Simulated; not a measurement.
# Ta3AlN4: what a guessed cell relaxes into, part 3 of 4

Where does this trial cell of Ta3AlN4 go when cell and atoms are let free?

DFT PBE, scalar-relativistic, plane waves, PAW.

## 6. Full relaxation

The end of the coarse run is made exact in the group found at a tolerance of 0.06 Å and reduced to its primitive cell.

Contents of input.yaml:

```yaml
crystal:
  lattice:
    - [3.0825520472, 0.0, 0.0]
    - [0.0, 3.0825520472, 0.0]
    - [0.0, 0.0, 8.7366197118]
  atoms:
    - { symbol: Ta, position: [0.0, 0.0, 0.0] }
    - { symbol: Ta, position: [0.5, 0.5, 0.2433680544] }
    - { symbol: Ta, position: [0.5, 0.5, 0.7566319456] }
    - { symbol: Al, position: [0.0, 0.0, 0.5] }
    - { symbol: "N", position: [0.0, 0.0, 0.7273684316] }
    - { symbol: "N", position: [0.5, 0.5, 0.0] }
    - { symbol: "N", position: [0.0, 0.0, 0.2726315684] }
    - { symbol: "N", position: [0.5, 0.5, 0.5] }
basis:
  ecutwfc: 420
kpoints:
  mp_grid: { grid: [12, 12, 4] }
hamiltonian:
  xc: pbe
scf:
  occupations: { method: gaussian, width: 0.1 }
output:
  forces: true
  stress: true
  eigenvalues: true
relax:
  adjacent_minimum: "off"
  f_tol: 0.01
  max_steps: 80
  cell: { stress_tol: 0.05 }
```

The run is started by

```
$ dft run input.yaml --threads 1 --pin off --max-ram 2560MiB --backend cpu --events-out ev --progress --plain --runs-dir out
```

The program printed:

```text
Warning: RAYON_NUM_THREADS=1 ignored (pool sized by the plan → 1); use --threads N
Engine: dft, x86_64-unknown-linux-gnu
Pseudopotentials: kind: paw
Pseudopotential: Ta, paw, valence charge 13, recommended cutoff 420 eV (normal), Ta.paw
Pseudopotential: Al, paw, valence charge 3, recommended cutoff 420 eV (normal), Al.paw
Pseudopotential: N, paw, valence charge 5, recommended cutoff 420 eV (normal), N.paw
Functional definition: PBE
  parameter kappa = 0.804
  parameter beta = 0.06672455060314922
  exchange = pbe_x(kappa = kappa, mu = beta*pi^2/3)
  correlation = pbe_c(beta = beta)
Crystal: 8 atoms, lattice volume = 83.016 Å³
Basis set: ecut = 420 eV, 1653 PW (Γ), exchange–correlation on 48×48×120 points (8 copies of the dense FFT grid, shifted against one another)
Bands: 39, of which v1, the nominal top of the filled ones, is band 31 counted from 1 (30 counted from 0)
Symmetry: 16 space group operations
Space group: P4/mmm (ITA 123), of the structure as read, at distance tolerance 4.4e-5 Å
k-points: 84 of 576
Non-local potential: Ta, projectors of the file, l = 0: 3, l = 1: 2, l = 2: 2, l = 3: 1
Non-local potential: Al, projectors of the file, l = 0: 2, l = 1: 2, l = 2: 1
Non-local potential: N, projectors of the file, l = 0: 2, l = 1: 2, l = 2: 1
PAW form: soft (Blöchl's): semilocal exchange-correlation on the pseudo side does not see the compensation charge
PAW one-centre angular grid: Ta, 590 points (default); XC on 64 Gauss nodes
PAW one-centre angular grid: Al, 110 points (default); XC on 64 Gauss nodes
PAW one-centre angular grid: N, 110 points (default); XC on 64 Gauss nodes
Initial density: superposition of atomic densities (neutral atoms: chi_scale 0, normalization atom), corrected by the library's trained network
Initial wavefunctions: pseudopotential atomic-orbital guess
Functional: x = pbe(κ = 0.804, μ = 0.2195149727645171), c = pbe(β = 0.06672455060314922)
SCF iter   1: F=—  HF=-31877.100291 eV  |F-HF|=—  |Δ(HF+E_count)|=         —  Δρ=8.50e-3  dr2=2.34e-1  ethr=1.77e-3  ⟨swp⟩=5.8  Hψ=13515  notcnv=0
preconditioner: auto → Kerker (q_TF=auto, 2.599 Å⁻¹)  [metal: Δε(μ)=0.015 eV  Ē_g=9.954 eV  σ=0.100 eV  W_gap=0.08  n_scr=26 (ndim 8)  ℏωp=25.1 eV  f_vac=0.000  D(μ)=3.89/eV (n_scr^D=32)]
SCF iter   2: F=—  HF=-31877.079996 eV  |F-HF|=—  |Δ(HF+E_count)|=   2.03e-2  Δρ=3.12e-3  dr2=7.16e-2  ethr=3.78e-4  ⟨swp⟩=1.1  Hψ=3960  notcnv=0  defer=3
SCF iter   3: F=—  HF=-31877.073654 eV  |F-HF|=—  |Δ(HF+E_count)|=   6.34e-3  Δρ=1.65e-3  dr2=2.50e-2  ethr=1.15e-4  ⟨swp⟩=1.1  Hψ=3131  notcnv=0  defer=3
SCF iter   4: F=—  HF=-31877.069442 eV  |F-HF|=—  |Δ(HF+E_count)|=   4.21e-3  Δρ=7.69e-4  dr2=1.19e-3  ethr=4.03e-5  ⟨swp⟩=2.0  Hψ=3944  notcnv=0  defer=4
SCF iter   5: F=—  HF=-31877.069314 eV  |F-HF|=—  |Δ(HF+E_count)|=   1.28e-4  Δρ=4.22e-4  dr2=1.38e-4  ethr=1.92e-6  ⟨swp⟩=2.0  Hψ=4646  notcnv=0  defer=11
SCF iter   6: F=—  HF=-31877.069288 eV  |F-HF|=—  |Δ(HF+E_count)|=   2.58e-5  Δρ=8.62e-5  dr2=7.68e-6  ethr=2.22e-7  ⟨swp⟩=2.0  Hψ=4768  notcnv=0  defer=17
SCF iter   7: F=—  HF=-31877.068894 eV  |F-HF|=—  |Δ(HF+E_count)|=   3.94e-4  Δρ=3.71e-5  dr2=1.24e-6  ethr=1.24e-8  ⟨swp⟩=2.0  Hψ=5287  notcnv=0  defer=53
SCF iter   8: F=-31877.068894 eV  HF=-31877.068894 eV  |F-HF|=7.08e-8  |Δ(HF+E_count)|=   1.20e-7  Δρ=7.95e-6  dr2=9.86e-8  ethr=1.61e-10  ⟨swp⟩=8.8  Hψ=15486  notcnv=0
SCF 1 converged in 8 iterations: F = -31877.068894 eV  dr2 = 9.86e-8
relax step   1: F+E_penalty+E_count = -31877.06889398 eV  Δ(F+E_penalty+E_count) = +0.000e0 eV  max|allowed force component| = 2.538e-1 eV/Å  Δτ_max = 0.0000 Å  P = +0.031 GPa  Ω = 83.016 Å³  (8 SCF iters, dr2 threshold 1.00e-7 eV, accepted)
Crystal: 8 atoms, lattice volume = 82.948 Å³
Initial density: handed on by an earlier stage of this run
Initial wavefunctions: those handed on with the density
iter 1 solved again at ethr=2.30e-5 eV; its pass at ethr=3.10e-3 eV (dr2=1.43e-2 eV) is discarded
SCF iter   1: F=—  HF=-31877.076336 eV  |F-HF|=—  |Δ(HF+E_count)|=         —  Δρ=1.97e-3  dr2=1.38e-2  ethr=2.30e-5  ⟨swp⟩=1.2  Hψ=13228  notcnv=0
preconditioner: auto → Kerker (q_TF=auto, 2.599 Å⁻¹)  [metal: Δε(μ)=0.008 eV  Ē_g=10.040 eV  σ=0.100 eV  W_gap=0.04  n_scr=26 (ndim 8)  ℏωp=25.1 eV  f_vac=0.000  D(μ)=3.75/eV (n_scr^D=26)]
SCF iter   2: F=—  HF=-31877.075158 eV  |F-HF|=—  |Δ(HF+E_count)|=   1.18e-3  Δρ=7.77e-4  dr2=2.53e-3  ethr=2.22e-5  ⟨swp⟩=1.2  Hψ=3309  notcnv=0
SCF iter   3: F=—  HF=-31877.074877 eV  |F-HF|=—  |Δ(HF+E_count)|=   2.81e-4  Δρ=3.00e-4  dr2=5.01e-4  ethr=4.08e-6  ⟨swp⟩=1.3  Hψ=3321  notcnv=0
SCF iter   4: F=—  HF=-31877.074476 eV  |F-HF|=—  |Δ(HF+E_count)|=   4.01e-4  Δρ=1.43e-4  dr2=4.70e-5  ethr=8.08e-7  ⟨swp⟩=2.3  Hψ=4410  notcnv=0
SCF iter   5: F=—  HF=-31877.074470 eV  |F-HF|=—  |Δ(HF+E_count)|=   6.87e-6  Δρ=6.71e-5  dr2=1.04e-5  ethr=7.58e-8  ⟨swp⟩=2.0  Hψ=4721  notcnv=0
SCF iter   6: F=—  HF=-31877.074467 eV  |F-HF|=—  |Δ(HF+E_count)|=   2.04e-6  Δρ=2.20e-5  dr2=9.39e-7  ethr=1.68e-8  ⟨swp⟩=2.0  Hψ=4309  notcnv=0
SCF iter   7: F=-31877.074467 eV  HF=-31877.074467 eV  |F-HF|=1.03e-7  |Δ(HF+E_count)|=   1.75e-7  Δρ=8.71e-6  dr2=1.18e-7  ethr=1.29e-9  ⟨swp⟩=6.1  Hψ=12591  notcnv=0
SCF 2 converged in 7 iterations: F = -31877.074467 eV  dr2 = 1.18e-7
relax step   2: F+E_penalty+E_count = -31877.07446721 eV  Δ(F+E_penalty+E_count) = -5.573e-3 eV  max|allowed force component| = 1.150e-1 eV/Å  Δτ_max = 0.0089 Å  P = +0.168 GPa  Ω = 82.948 Å³  energy of the carried Pulay correction = +2.119e-4 eV  (7 SCF iters, dr2 threshold 8.00e-7 eV, accepted)
Crystal: 8 atoms, lattice volume = 83.011 Å³
iter 1 solved again at ethr=3.47e-6 eV; its pass at ethr=3.10e-3 eV (dr2=2.15e-3 eV) is discarded
SCF iter   1: F=—  HF=-31877.076047 eV  |F-HF|=—  |Δ(HF+E_count)|=         —  Δρ=9.03e-4  dr2=2.10e-3  ethr=3.47e-6  ⟨swp⟩=1.5  Hψ=13255  notcnv=0
preconditioner: auto → Kerker (q_TF=auto, 2.599 Å⁻¹)  [metal: Δε(μ)=0.020 eV  Ē_g=10.037 eV  σ=0.100 eV  W_gap=0.11  n_scr=26 (ndim 8)  ℏωp=25.1 eV  f_vac=0.000  D(μ)=3.67/eV (n_scr^D=26)]
SCF iter   2: F=—  HF=-31877.075844 eV  |F-HF|=—  |Δ(HF+E_count)|=   2.03e-4  Δρ=4.22e-4  dr2=4.29e-4  ethr=3.39e-6  ⟨swp⟩=1.2  Hψ=3310  notcnv=0
SCF iter   3: F=—  HF=-31877.075475 eV  |F-HF|=—  |Δ(HF+E_count)|=   3.69e-4  Δρ=1.53e-4  dr2=9.19e-5  ethr=6.93e-7  ⟨swp⟩=1.2  Hψ=3300  notcnv=0
SCF iter   4: F=—  HF=-31877.075463 eV  |F-HF|=—  |Δ(HF+E_count)|=   1.24e-5  Δρ=6.77e-5  dr2=1.41e-5  ethr=1.48e-7  ⟨swp⟩=2.1  Hψ=4113  notcnv=0
SCF iter   5: F=—  HF=-31877.075461 eV  |F-HF|=—  |Δ(HF+E_count)|=   1.83e-6  Δρ=3.62e-5  dr2=3.21e-6  ethr=2.28e-8  ⟨swp⟩=2.0  Hψ=4562  notcnv=0
SCF iter   6: F=-31877.075460 eV  HF=-31877.075461 eV  |F-HF|=1.99e-7  |Δ(HF+E_count)|=   6.14e-7  Δρ=1.13e-5  dr2=2.47e-7  ethr=1.29e-9  ⟨swp⟩=6.6  Hψ=13156  notcnv=0
SCF 3 converged in 6 iterations: F = -31877.075460 eV  dr2 = 2.47e-7
relax step   3: F+E_penalty+E_count = -31877.07546032 eV  Δ(F+E_penalty+E_count) = -9.931e-4 eV  max|allowed force component| = 1.464e-2 eV/Å  Δτ_max = 0.0068 Å  P = -0.072 GPa  Ω = 83.011 Å³  energy of the carried Pulay correction = +1.718e-5 eV  (6 SCF iters, dr2 threshold 8.00e-7 eV, accepted)
Crystal: 8 atoms, lattice volume = 82.968 Å³
iter 1 solved again at ethr=1.59e-7 eV; its pass at ethr=3.10e-3 eV (dr2=9.87e-5 eV) is discarded
SCF iter   1: F=—  HF=-31877.075994 eV  |F-HF|=—  |Δ(HF+E_count)|=         —  Δρ=2.63e-4  dr2=1.05e-4  ethr=1.59e-7  ⟨swp⟩=2.0  Hψ=15683  notcnv=0
preconditioner: auto → Kerker (q_TF=auto, 2.599 Å⁻¹)  [metal: Δε(μ)=0.017 eV  Ē_g=10.041 eV  σ=0.100 eV  W_gap=0.10  n_scr=26 (ndim 8)  ℏωp=25.1 eV  f_vac=0.000  D(μ)=3.70/eV (n_scr^D=26)]
SCF iter   2: F=—  HF=-31877.075985 eV  |F-HF|=—  |Δ(HF+E_count)|=   9.14e-6  Δρ=1.31e-4  dr2=2.97e-5  ethr=1.59e-7  ⟨swp⟩=1.4  Hψ=3316  notcnv=0
SCF iter   3: F=—  HF=-31877.075663 eV  |F-HF|=—  |Δ(HF+E_count)|=   3.22e-4  Δρ=5.85e-5  dr2=8.14e-6  ethr=4.79e-8  ⟨swp⟩=2.1  Hψ=4658  notcnv=0
SCF iter   4: F=—  HF=-31877.075662 eV  |F-HF|=—  |Δ(HF+E_count)|=   1.21e-6  Δρ=1.73e-5  dr2=9.42e-7  ethr=1.31e-8  ⟨swp⟩=2.1  Hψ=4469  notcnv=0
SCF iter   5: F=—  HF=-31877.075662 eV  |F-HF|=—  |Δ(HF+E_count)|=   1.26e-7  Δρ=7.26e-6  dr2=1.08e-7  ethr=1.52e-9  ⟨swp⟩=2.0  Hψ=3798  notcnv=0
SCF iter   6: F=-31877.075662 eV  HF=-31877.075662 eV  |F-HF|=2.65e-8  |Δ(HF+E_count)|=   2.24e-8  Δρ=2.95e-6  dr2=2.94e-8  ethr=1.26e-10  ⟨swp⟩=4.4  Hψ=10838  notcnv=0
SCF 4 converged in 6 iterations: F = -31877.075662 eV  dr2 = 2.94e-8
relax step   4: F+E_penalty+E_count = -31877.07566154 eV  Δ(F+E_penalty+E_count) = -2.012e-4 eV  max|allowed force component| = 3.106e-3 eV/Å  Δτ_max = 0.0015 Å  P = +0.107 GPa  Ω = 82.968 Å³  energy of the carried Pulay correction = +1.497e-4 eV  (6 SCF iters, dr2 threshold 7.82e-8 eV, accepted)
Crystal: 8 atoms, lattice volume = 83.005 Å³
iter 1 solved again at ethr=9.92e-9 eV; its pass at ethr=3.10e-3 eV (dr2=6.15e-6 eV) is discarded
SCF iter   1: F=—  HF=-31877.075870 eV  |F-HF|=—  |Δ(HF+E_count)|=         —  Δρ=8.33e-5  dr2=5.99e-6  ethr=9.92e-9  ⟨swp⟩=2.0  Hψ=15680  notcnv=0
preconditioner: auto → Kerker (q_TF=auto, 2.599 Å⁻¹)  [metal: Δε(μ)=0.020 eV  Ē_g=10.037 eV  σ=0.100 eV  W_gap=0.11  n_scr=26 (ndim 8)  ℏωp=25.1 eV  f_vac=0.000  D(μ)=3.72/eV (n_scr^D=26)]
SCF iter   2: F=—  HF=-31877.075556 eV  |F-HF|=—  |Δ(HF+E_count)|=   3.14e-4  Δρ=2.60e-5  dr2=9.62e-7  ethr=9.67e-9  ⟨swp⟩=2.0  Hψ=5392  notcnv=0
SCF iter   3: F=—  HF=-31877.075556 eV  |F-HF|=—  |Δ(HF+E_count)|=   1.79e-7  Δρ=1.31e-5  dr2=4.37e-7  ethr=1.55e-9  ⟨swp⟩=1.2  Hψ=3290  notcnv=0
SCF iter   4: F=—  HF=-31877.075556 eV  |F-HF|=—  |Δ(HF+E_count)|=   1.02e-7  Δρ=3.76e-6  dr2=5.81e-8  ethr=7.04e-10  ⟨swp⟩=2.0  Hψ=4462  notcnv=0
SCF iter   5: F=-31877.075556 eV  HF=-31877.075556 eV  |F-HF|=1.61e-8  |Δ(HF+E_count)|=   1.04e-8  Δρ=2.79e-6  dr2=1.77e-8  ethr=5.89e-11  ⟨swp⟩=4.1  Hψ=10210  notcnv=0
SCF 5 converged in 5 iterations: F = -31877.075556 eV  dr2 = 1.77e-8
relax step   5: F+E_penalty+E_count = -31877.07555610 eV  Δ(F+E_penalty+E_count) = +1.054e-4 eV  max|allowed force component| = 9.591e-4 eV/Å  Δτ_max = 0.0002 Å  P = -0.029 GPa  Ω = 83.005 Å³  energy of the carried Pulay correction = +3.450e-5 eV  (5 SCF iters, dr2 threshold 3.65e-8 eV, accepted)
Initial wavefunctions: pseudopotential atomic-orbital guess (no wavefunctions were taken with the density)
iter 1 solved again at ethr=2.23e-8 eV; its pass at ethr=3.10e-3 eV (dr2=1.38e-5 eV) is discarded
SCF iter   1: F=—  HF=-31877.075896 eV  |F-HF|=—  |Δ(HF+E_count)|=         —  Δρ=1.22e-5  dr2=7.66e-8  ethr=2.23e-8  ⟨swp⟩=3.9  Hψ=23298  notcnv=0
preconditioner: auto → Kerker (q_TF=auto, 2.599 Å⁻¹)  [metal: Δε(μ)=0.019 eV  Ē_g=10.037 eV  σ=0.100 eV  W_gap=0.11  n_scr=26 (ndim 8)  ℏωp=25.1 eV  f_vac=0.000  D(μ)=3.72/eV (n_scr^D=26)]
SCF iter   2: F=—  HF=-31877.075586 eV  |F-HF|=—  |Δ(HF+E_count)|=   3.11e-4  Δρ=5.57e-6  dr2=1.16e-8  ethr=1.24e-10  ⟨swp⟩=3.0  Hψ=6754  notcnv=0
SCF iter   3: F=—  HF=-31877.075586 eV  |F-HF|=—  |Δ(HF+E_count)|=   3.69e-9  Δρ=3.68e-6  dr2=5.61e-9  ethr=1.87e-11  ⟨swp⟩=1.4  Hψ=3313  notcnv=0
SCF iter   4: F=—  HF=-31877.075586 eV  |F-HF|=—  |Δ(HF+E_count)|=   2.98e-9  Δρ=9.52e-7  dr2=9.47e-10  ethr=9.05e-12  ⟨swp⟩=2.2  Hψ=4727  notcnv=0
SCF iter   5: F=—  HF=-31877.075586 eV  |F-HF|=—  |Δ(HF+E_count)|=  1.93e-10  Δρ=1.15e-6  dr2=5.25e-10  ethr=1.53e-12  ⟨swp⟩=2.0  Hψ=3463  notcnv=0
SCF iter   6: F=—  HF=-31877.075586 eV  |F-HF|=—  |Δ(HF+E_count)|=  3.06e-10  Δρ=4.22e-7  dr2=1.23e-10  ethr=1.00e-12  ⟨swp⟩=1.8  Hψ=4157  notcnv=0
SCF iter   7: F=-31877.075586 eV  HF=-31877.075586 eV  |F-HF|=3.64e-12  |Δ(HF+E_count)|=  3.64e-12  Δρ=2.83e-7  dr2=3.25e-11  ethr=1.00e-12  ⟨swp⟩=4.4  Hψ=10357  notcnv=0
SCF 6 converged in 7 iterations: F = -31877.075586 eV  dr2 = 3.25e-11
relax step   6: F+E_penalty+E_count = -31877.07558567 eV  Δ(F+E_penalty+E_count) = -2.956e-5 eV  max|allowed force component| = 9.898e-4 eV/Å  Δτ_max = 0.0000 Å  P = -0.029 GPa  Ω = 83.005 Å³  stress off target by 3.56e-2 GPa  SCF on the basis re-selected at this cell (its energy is not comparable with the rows above)  (7 SCF iters)
basis re-selected at this cell: Δ(F+E_penalty+E_count) = -2.956e-5 eV, ΔP = +0.001 GPa vs the last step (what re-selecting the basis moved, of the pressure what is left beyond the Pulay correction that the steps carried, after the strain that the cell walked since its last selection, with what the two solves' SCF thresholds leave and, on support functions, any second-order correction that the steps lacked; it is no measure of the basis error at this ecutwfc). This SCF's stress stands 3.56e-2 GPa from its target on what of the cell is left free (relax.cell.stress_tol is 5.00e-2 GPa) and its largest allowed force component is 9.90e-4 eV/Å (relax.f_tol is 1.00e-2 eV/Å): within both
SCF converged after 7 iterations
Free energy (F): -31877.075586 eV
Harris-Foulkes:  -31877.075586 eV  (|F-HF|=3.64e-12)
Internal energy: -31877.057002 eV  (E = F + TS)
E sigma→0 (E₀):  -31877.066294 eV
Entropy (-TS):   -0.018583 eV (-2.323 meV/atom)
Fermi energy:    19.336836 eV
--- Per-component energies (eV) ---
  E_band       = -167.568876
  E_kinetic    = 1660.992197
  E_local      = -2804.540731  (includes V_loc(G=0)·N_el)
  E_nonlocal   = 233.721304
  E_hartree    = 1059.306417
  E_xc         = -942.021687
  E_vxc        = -955.801343  (∫ρ·V_xc dr)
  E_paw        = -26167.219908  (= ΣΔE_a)
  E_vpaw       = -420.554079  (= ΣTr[D̂ρ^β])
  E_aug_tail   = 0.000841  (compensation charges beyond the density's cutoff)
  E_ewald      = -4917.295435
  E_smearing   = -0.018583  (= −TS)
  E_closure    = -0.000000  (closes the sum)
  Σ components = -31877.075586   (vs F -31877.075586, Δ=0.00e0)
--- Forces (eV/Å), atoms counted from 1 ---
  atom   1  Ta    -0.00000000    -0.00000000     0.00000000
  atom   2  Ta    -0.00000000     0.00000000     0.00077065
  atom   3  Ta     0.00000000     0.00000000    -0.00077065
  atom   4  Al    -0.00000000    -0.00000000     0.00000000
  atom   5  N      0.00000000     0.00000000    -0.00098985
  atom   6  N      0.00000000    -0.00000000     0.00000000
  atom   7  N     -0.00000000     0.00000000     0.00098985
  atom   8  N      0.00000000     0.00000000     0.00000000
  max |Σ_I F_I| component: 2.17e-19 eV/Å
--- Stress (GPa, compression-positive) ---
       -0.025188      -0.000000      -0.000000
       -0.000000      -0.025188       0.000000
       -0.000000       0.000000      -0.035629
  P = ⅓ Tr σ = -0.0287 GPa (-0.287 kbar)
--- Band table (eV; the first three rows and the last of 84) ---
  k-point 0: bands = ["-50.0002", "-49.9749", "-49.9299", "-16.9011", "-16.6634", "-16.5093", "-16.5093", "-16.3883", "-16.3883", "-16.3179", "-16.2673", "-16.2673", "0.5187", "1.5698", "1.5837", "2.9319", "11.2292", "11.8462", "12.0003", "14.1555", "14.1555", "14.1558", "14.7464", "14.7464", "15.0675", "15.0675", "15.3669", "16.0477", "16.1561", "16.1561", "16.6511", "17.8668", "17.8668", "19.7385", "19.8055", "20.5570", "20.6406", "21.4108", "21.4723"]
  k-point 1: bands = ["-50.0002", "-49.9749", "-49.9299", "-16.9037", "-16.6582", "-16.5091", "-16.5091", "-16.3885", "-16.3885", "-16.3205", "-16.2672", "-16.2672", "0.6249", "1.2802", "1.7165", "2.9787", "11.0497", "11.9057", "12.4402", "14.1664", "14.1980", "14.1980", "14.6871", "14.6871", "15.1267", "15.1267", "15.2919", "15.3292", "15.9866", "15.9866", "16.6890", "18.1434", "18.1434", "19.8083", "20.3443", "20.6323", "20.7101", "21.0907", "21.0907"]
  k-point 2: bands = ["-50.0001", "-49.9749", "-49.9299", "-16.9063", "-16.6531", "-16.5090", "-16.5090", "-16.3887", "-16.3887", "-16.3232", "-16.2671", "-16.2671", "0.8955", "0.9288", "1.7509", "3.0213", "10.9804", "11.8054", "13.2350", "14.1773", "14.2507", "14.2507", "14.3250", "14.6231", "14.6231", "15.1913", "15.1913", "15.2927", "15.8296", "15.8296", "16.7253", "18.4313", "18.4313", "19.8111", "20.6242", "20.7389", "20.7389", "20.8851", "20.8991"]
  k-point 83: bands = ["-49.9325", "-49.9324", "-49.9120", "-16.9763", "-16.9763", "-16.7860", "-16.7860", "-16.5995", "-16.5995", "-16.5554", "-16.5438", "-16.4980", "1.8724", "2.0882", "2.2006", "4.0585", "11.0782", "11.0782", "12.6717", "12.8454", "12.8454", "12.8624", "13.0352", "13.4239", "13.4239", "13.7766", "13.7766", "14.2670", "15.8045", "15.8045", "18.6311", "18.6311", "21.8701", "22.1326", "22.6096", "22.6096", "22.8191", "23.1778", "23.2064"]
--- Relaxed structure (5 steps of the walk, 5 accepted, 1 SCFs on fresh bases) ---
  F+E_penalty+E_count = -31877.07558567 eV   max|allowed force component| = 9.898e-4 eV/Å   (the final SCF, on the basis selected at the relaxed cell)
  cell:  # Å, volume = 83.0053 Å³
    - [3.080820875166561, -3.402275592905204e-35, -7.757188351823866e-33]
    - [-3.402275592905204e-35, 3.080820875166561, -3.812675086299394e-33]
    - [-2.1985550811461325e-32, -1.080594643776046e-32, 8.745260614586334]
  atoms:
    - { symbol: Ta, position: [1.0459031070667173e-33, 1.247547392495204e-35, 1.299157095950688e-20] }
    - { symbol: Ta, position: [0.5, 0.5, 0.2444304896088093] }
    - { symbol: Ta, position: [0.5, 0.5, 0.7555695103911909] }
    - { symbol: Al, position: [-7.326778815964096e-35, 2.981872790957154e-35, 0.5] }
    - { symbol: N, position: [1.812845283922952e-35, 7.638772915411184e-35, 0.7291778584436317] }
    - { symbol: N, position: [0.5, 0.5, 1.2991570959506881e-20] }
    - { symbol: N, position: [-6.192202817333096e-35, 7.638772915411184e-35, 0.2708221415563683] }
    - { symbol: N, position: [0.5, 0.5, 0.5] }
```

Wall time 3 min (1 thread of Intel Xeon at 2.50GHz (Skylake/Cascade Lake), shared host); peak memory 0.53 GiB.

Relaxation path:

| step | E - E(step 1) (eV/cell) | largest force component (eV/Å) | pressure (GPa) | volume (Å³) |
| --- | --- | --- | --- | --- |
| 1 | 0.0000 | 0.2538 | 0.03 | 83.02 |
| 2 | -0.0056 | 0.1150 | 0.17 | 82.95 |
| 3 | -0.0066 | 0.0146 | -0.07 | 83.01 |
| 4 | -0.0068 | 0.0031 | 0.11 | 82.97 |
| 5 | -0.0067 | 0.0010 | -0.03 | 83.01 |
| 6 | -0.0067 | 0.0010 | -0.03 | 83.01 |

Step 1 is the start. Step 6 repeats the geometry before it on a plane-wave basis chosen anew for that cell, so its energy need not be comparable with the rows above.

|  | before | after | change |
| --- | --- | --- | --- |
| a (Å) | 3.083 | 3.081 | -0.1 % |
| b (Å) | 3.083 | 3.081 | -0.1 % |
| c (Å) | 8.737 | 8.745 | +0.1 % |
| volume (Å³/atom) | 10.38 | 10.38 | 0.0 % |
| shortest distance (Å) | 1.986 | 2.004 | +0.9 % |
| space group (0.01 Å) | P4/mmm | P4/mmm | same |

Forces and stress were held to the start's 16 operations: a distortion of lower symmetry was not tested.

(Part 3 of 4 ends here.)
